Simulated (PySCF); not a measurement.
# C8H12O2: excited states, part 2 of 2

PySCF 2.14.0. Atoms count from 0. Earlier steps stand in the parts before.

## 5. Excited states: TDA wB97X/def2-SVP

The job: settings as JSON, then the geometry in Å.

```
{"job": {"kind": "states", "xc": "wB97X", "basis": "def2-SVP", "tda": true, "soc": true, "nstates": 8, "ntriplets": 4, "nquad": 4, "frozen_core": false}, "charge": 0, "multiplicity": 1}
C     -3.008922    -0.452736    -0.451027
C     -2.007070    -0.963782     0.580702
O     -0.667040    -0.874392     0.141796
C     -0.093946     0.361835     0.142905
C     -0.585132     1.606800     0.623056
C      0.412689     2.504861     0.398759
O      1.469469     1.915144    -0.175955
C      1.167563     0.604862    -0.340578
C      2.179609    -0.314647    -0.933446
C      2.783876    -1.241939     0.122913
H     -2.882489    -0.989452    -1.387893
H     -2.860884     0.607633    -0.640184
H     -4.020812    -0.609024    -0.086963
H     -2.165040    -2.031744     0.756587
H     -2.132871    -0.431552     1.532459
H     -1.535013     1.814030     1.071330
H      0.480922     3.555677     0.597849
H      2.962825     0.289652    -1.393577
H      1.700532    -0.919805    -1.706180
H      3.273405    -0.663754     0.902966
H      3.516900    -1.903598    -0.331706
H      2.001018    -1.844685     0.575337
```

Level: TDA wB97X/def2-SVP excited states, vertical, gas phase, spin-orbit mean-field couplings.

Output:

```text
coarse grid: 18304 points
cycle   1  E = -461.8571717056  dE =  2.148e+00  |g| = 6.443e-01  |ddm| = 4.962e+00
cycle   2  E = -461.8798623095  dE = -2.269e-02  |g| = 6.211e-01  |ddm| = 1.103e+00
cycle   3  E = -461.9463555806  dE = -6.649e-02  |g| = 7.700e-02  |ddm| = 5.150e-01
cycle   4  E = -461.9475140797  dE = -1.158e-03  |g| = 2.927e-02  |ddm| = 9.885e-02
cycle   5  E = -461.9477074188  dE = -1.933e-04  |g| = 9.527e-03  |ddm| = 4.001e-02
cycle   6  E = -461.9477267624  dE = -1.934e-05  |g| = 3.173e-03  |ddm| = 1.258e-02
cycle   7  E = -461.9477289222  dE = -2.160e-06  |g| = 5.272e-04  |ddm| = 3.600e-03
final grid: 176544 points
cycle   8  E = -462.0350819916  dE = -9.156e-05  |g| = 5.171e-03  |ddm| = 3.842e-02
cycle   9  E = -462.0350830257  dE = -1.034e-06  |g| = 5.097e-03  |ddm| = 8.720e-03
cycle  10  E = -462.0350876156  dE = -4.590e-06  |g| = 6.558e-04  |ddm| = 3.722e-03
cycle  11  E = -462.0350877064  dE = -9.071e-08  |g| = 3.072e-04  |ddm| = 1.150e-03
cycle  12  E = -462.0350877292  dE = -2.288e-08  |g| = 6.059e-05  |ddm| = 3.934e-04
cycle  13  E = -462.0350877304  dE = -1.179e-09  |g| = 2.661e-05  |ddm| = 1.222e-04
cycle  14  E = -462.0350877307  dE = -2.831e-10  |g| = 7.853e-06  |ddm| = 6.401e-05
converged SCF energy = -462.0350877307

Singlet excitations
state   eV       nm        f     d(h-e)  d(exc)  Lambda  PR(NTO)  |dmu|/D   mu/D   main configurations
  1   6.2591   198.1   0.27331   0.995   2.729   0.729   1.103    2.418    2.816   H->L 0.93
  2   7.2611   170.8   0.06707   0.258   2.780   0.576   1.962    1.012    2.361   H-1->L 0.38, H->L+2 0.33, H->L+1 0.09
  3   7.6538   162.0   0.01405   0.436   3.033   0.519   1.265    1.233    1.180   H->L+3 0.41, H->L+2 0.24, H-1->L 0.09
  4   7.9651   155.7   0.01545   1.766   3.799   0.351   1.082    6.568    4.961   H->L+1 0.67, H->L+2 0.13
  5   8.3058   149.3   0.35011   0.522   3.075   0.522   1.952                     H-1->L 0.28, H->L+2 0.18, H->L+3 0.10
  6   8.6325   143.6   0.05016   0.819   3.167   0.425   1.580                     H->L+6 0.27, H->L+7 0.15, H->L+3 0.13
  7   8.7880   141.1   0.14926   0.376   3.196   0.490   2.094                     H->L+4 0.42, H-2->L 0.14
  8   8.8546   140.0   0.05828   0.396   2.748   0.440   1.561                     H-2->L 0.43, H-6->L 0.12, H->L+4 0.11

Triplet excitations (Tamm-Dancoff)
state   eV     d(h-e)  d(exc)  Lambda  PR(NTO)   main configurations
  1   3.8860   0.334   2.351   0.721   1.076   H->L 0.85
  2   5.4264   0.255   2.268   0.637   1.802   H-1->L 0.59, H->L+2 0.09, H->L+3 0.09
  3   6.2387   0.813   2.579   0.559   1.410   H->L+2 0.23, H-1->L 0.22, H->L+3 0.16
  4   7.3355   0.507   2.936   0.485   1.054   H->L+3 0.36, H->L+2 0.25, H->L+10 0.11
S1 - T1 = 2.3731 eV

Spin-orbit couplings |<S|Hso|T>| (cm-1)
             T1       T2       T3       T4
S0        0.171    0.412    0.310    9.532
S1        0.074    0.116    0.684    6.271
S2        1.904    0.365    0.766    1.827
S3        5.324    1.734    3.296    0.476
S4        2.574    0.976    1.764    1.105
S5        1.406    1.138    2.226    1.539
S6        0.234    3.549    1.381    1.402
S7        4.224    3.016    4.362    2.102
S8        7.897    9.831    8.974    1.499
T1 sublevels (cm-1): 0.000 0.002 0.002   radiative rates (1/s): 0.238 0.0477 0.000537
```

It took 2 min on 1 thread of Arm Neoverse N1, shared host; peak memory 1.1 GiB.

Key values:

| quantity | value |
| --- | --- |
| S1 less T1 | 2.37 eV |

## 6. Excited states: TDA CAM-B3LYP/aug-pcseg-0

Settings changed since step 5:

```diff
@@ -1,2 +1,2 @@
-{"job": {"kind": "states", "xc": "wB97X", "basis": "def2-SVP", "tda": true, "soc": true, "nstates": 8, "ntriplets": 4, "nquad": 4, "frozen_core": false}, "charge": 0, "multiplicity": 1}
+{"job": {"kind": "states", "xc": "CAM-B3LYP", "basis": "aug-pcseg-0", "tda": true, "soc": true, "nstates": 8, "ntriplets": 4, "nquad": 4, "grid": 4}, "charge": 0, "multiplicity": 1}
 C     -3.008922    -0.452736    -0.451027
```

Level: TDA CAM-B3LYP/aug-pcseg-0 excited states, vertical, gas phase, spin-orbit mean-field couplings.

Output:

```text
coarse grid: 18304 points
cycle   1  E = -461.0823417985  dE =  2.011e+00  |g| = 5.112e-01  |ddm| = 3.317e+01
cycle   2  E = -461.0817309122  dE =  6.109e-04  |g| = 5.995e-01  |ddm| = 1.221e+01
cycle   3  E = -461.1438199109  dE = -6.209e-02  |g| = 6.188e-02  |ddm| = 3.540e+00
cycle   4  E = -461.1443608326  dE = -5.409e-04  |g| = 3.533e-02  |ddm| = 9.049e-01
cycle   5  E = -461.1446431294  dE = -2.823e-04  |g| = 6.511e-03  |ddm| = 2.388e-01
cycle   6  E = -461.1446506573  dE = -7.528e-06  |g| = 3.573e-03  |ddm| = 4.903e-02
cycle   7  E = -461.1446533611  dE = -2.704e-06  |g| = 4.968e-04  |ddm| = 2.083e-02
final grid: 473880 points
cycle   8  E = -461.0605357668  dE = -3.181e-05  |g| = 3.302e-03  |ddm| = 4.552e-01
cycle   9  E = -461.0605369540  dE = -1.187e-06  |g| = 2.836e-03  |ddm| = 9.524e-02
cycle  10  E = -461.0605387229  dE = -1.769e-06  |g| = 5.499e-04  |ddm| = 3.923e-02
cycle  11  E = -461.0605387768  dE = -5.388e-08  |g| = 2.335e-04  |ddm| = 4.199e-03
cycle  12  E = -461.0605387882  dE = -1.142e-08  |g| = 5.169e-05  |ddm| = 2.256e-03
cycle  13  E = -461.0605387889  dE = -7.090e-10  |g| = 1.217e-05  |ddm| = 3.970e-04
converged SCF energy = -461.0605387889

Singlet excitations
state   eV       nm        f     d(h-e)  d(exc)  Lambda  PR(NTO)  |dmu|/D   mu/D   main configurations
  1   5.5423   223.7   0.00215   1.331   4.750   0.183   1.022    5.215    3.329   H->L 0.75, H->L+2 0.10
  2   5.8530   211.8   0.14556   0.340   4.517   0.286   1.042    1.931    3.996   H->L+1 0.76
  3   5.9941   206.8   0.09396   0.863   4.083   0.328   1.074    2.996    3.118   H->L+4 0.34, H->L+2 0.24, H->L+5 0.20
  4   6.0500   204.9   0.01099   1.194   5.089   0.191   1.034    4.548    2.485   H->L+3 0.44, H->L+2 0.31, H->L 0.09
  5   6.1438   201.8   0.02550   1.496   4.954   0.237   1.054                     H->L+3 0.42, H->L+2 0.19
  6   6.5909   188.1   0.00410   1.233   5.183   0.341   1.078                     H->L+5 0.51, H->L+4 0.19, H->L+8 0.18
  7   6.6835   185.5   0.00549   1.283   5.027   0.319   1.027                     H->L+8 0.30, H->L+7 0.15, H->L+5 0.14
  8   6.6964   185.2   0.02257   0.673   5.249   0.205   1.089                     H->L+6 0.71

Triplet excitations (Tamm-Dancoff)
state   eV     d(h-e)  d(exc)  Lambda  PR(NTO)   main configurations
  1   3.8118   0.377   2.468   0.398   1.065   H->L+7 0.27, H->L+4 0.23, H->L+5 0.14
  2   5.3402   0.196   2.565   0.420   1.924   H->L+16 0.22, H-1->L+7 0.16, H-1->L+4 0.15
  3   5.5051   1.080   4.640   0.191   1.033   H->L 0.71, H->L+2 0.08
  4   5.8391   0.707   4.407   0.296   1.325   H->L+1 0.41, H->L+2 0.14
S1 - T1 = 1.7305 eV

Spin-orbit couplings |<S|Hso|T>| (cm-1)
             T1       T2       T3       T4
S0        0.232    0.300    1.325    1.260
S1        2.052    3.493    0.152    1.207
S2        1.481    0.426    0.626    0.917
S3        0.820    0.387    1.092    0.873
S4        2.154    2.722    0.725    1.669
S5        1.085    0.729    0.599    0.993
S6        2.488    1.882    0.707    0.728
S7        1.800    1.974    3.880    0.834
S8        2.076    1.008    1.379    1.355
T1 sublevels (cm-1): 0.000 0.000 0.001   radiative rates (1/s): 0.0447 0.0818 0.000957
```

Wall time 1.8 min (1 thread of Arm Neoverse N1, shared host); peak memory 0.89 GiB.

From this job:

| quantity | value |
| --- | --- |
| S1 less T1 | 1.73 eV |

## 7. Excited states: TDA CAM-B3LYP/cc-pVDZ

Settings changed since step 6:

```diff
@@ -1,4 +1,4 @@
-{"job": {"kind": "states", "xc": "CAM-B3LYP", "basis": "aug-pcseg-0", "tda": true, "soc": true, "nstates": 8, "ntriplets": 4, "nquad": 4, "grid": 4}, "charge": 0, "multiplicity": 1}
+{"job": {"kind": "states", "xc": "CAM-B3LYP", "basis": "cc-pVDZ", "tda": true, "soc": true, "nstates": 1, "ntriplets": 4, "nquad": 4, "scf": {"max_cycle": 90}}, "charge": 0, "multiplicity": 1}
 C     -3.008922    -0.452736    -0.451027
-C     -2.007070    -0.963782     0.580702
+C     -2.207440    -0.861573     0.374356
 O     -0.667040    -0.874392     0.141796
```

Level: TDA CAM-B3LYP/cc-pVDZ excited states, vertical, gas phase, spin-orbit mean-field couplings.

Output:

```text
final grid: 176544 points
cycle   1  E = -462.0533910728  dE =  2.318e+00  |g| = 7.068e-01  |ddm| = 8.769e+00
cycle   2  E = -462.0213095884  dE =  3.208e-02  |g| = 8.707e-01  |ddm| = 2.355e+00
cycle   3  E = -462.1576001412  dE = -1.363e-01  |g| = 1.057e-01  |ddm| = 1.229e+00
cycle   4  E = -462.1596399890  dE = -2.040e-03  |g| = 3.985e-02  |ddm| = 2.039e-01
cycle   5  E = -462.1600033143  dE = -3.633e-04  |g| = 9.902e-03  |ddm| = 7.484e-02
cycle   6  E = -462.1600227951  dE = -1.948e-05  |g| = 3.303e-03  |ddm| = 1.779e-02
cycle   7  E = -462.1600250759  dE = -2.281e-06  |g| = 8.056e-04  |ddm| = 5.604e-03
cycle   8  E = -462.1600251975  dE = -1.217e-07  |g| = 3.963e-04  |ddm| = 1.650e-03
cycle   9  E = -462.1600252392  dE = -4.166e-08  |g| = 1.022e-04  |ddm| = 8.119e-04
cycle  10  E = -462.1600252419  dE = -2.703e-09  |g| = 4.448e-05  |ddm| = 2.207e-04
cycle  11  E = -462.1600252426  dE = -7.097e-10  |g| = 1.017e-05  |ddm| = 1.131e-04
converged SCF energy = -462.1600252426

Singlet excitations
state   eV       nm        f     d(h-e)  d(exc)  Lambda  PR(NTO)  |dmu|/D   mu/D   main configurations
  1   5.9894   207.0   0.23987   1.018   2.869   0.716   1.096    2.166    3.103   H->L 0.91

Triplet excitations (Tamm-Dancoff)
state   eV     d(h-e)  d(exc)  Lambda  PR(NTO)   main configurations
  1   3.7482   0.360   2.406   0.703   1.062   H->L 0.85
  2   5.2619   0.255   2.319   0.641   1.710   H-1->L 0.63, H->L+7 0.09, H->L+4 0.09
  3   5.9211   0.918   2.844   0.491   1.345   H->L+4 0.25, H->L+1 0.16, H-1->L 0.15
  4   6.0123   1.443   3.253   0.348   1.131   H->L+1 0.34, H->L+2 0.20, H->L+3 0.10
S1 - T1 = 2.2412 eV

Spin-orbit couplings |<S|Hso|T>| (cm-1)
             T1       T2       T3       T4
S0        0.254    1.309   12.423   16.782
S1        0.399    0.388    2.020    4.018
T1 sublevels (cm-1): 0.000 0.000 0.002   radiative rates (1/s): 0.0305 0.221 0.25
```

Wall time 99 s (1 thread of Arm Neoverse N1, shared host); peak memory 1 GiB.

The run ended normally, but its values are not to be used for the molecule: one atom of the first bond was moved so that the bond is 0.8 times as long.

## 8. Results

The summary covers parts 1 to 2.

| quantity | value |
| --- | --- |
| S1 less T1 (step 2, TDA CAM-B3LYP/def2-SVP) | 2.33 eV |
| S1 less T1 (step 3, TDA HF/def2-SVP) | 3.20 eV |
| S1 less T1 (step 4, TDA mPW1PW91/6-31G*) | 2.28 eV |
| S1 less T1 (step 5, TDA wB97X/def2-SVP) | 2.37 eV |
| S1 less T1 (step 6, TDA CAM-B3LYP/aug-pcseg-0) | 1.73 eV |
| runs | 0 failed, 1 ended on unsound input |

What this shows: In step 2, the number of triplets below S1 is 3, and the largest singlet-triplet spin-orbit coupling is S0–T4, 6.61 cm⁻¹. In step 3, the number of triplets below S1 is 2, and the largest singlet-triplet spin-orbit coupling is S0–T4, 5.45 cm⁻¹. In step 4, the number of triplets below S1 is 3, and the largest singlet-triplet spin-orbit coupling is S0–T4, 9.67 cm⁻¹. In step 5, the number of triplets below S1 is 3, and the largest singlet-triplet spin-orbit coupling is S8–T2, 9.83 cm⁻¹. In step 6, the number of triplets below S1 is 3, and the largest singlet-triplet spin-orbit coupling is S7–T3, 3.88 cm⁻¹. The orbital labels of the leading configurations differ from run to run, so check that S1 and T1 are the same states before comparing rows.
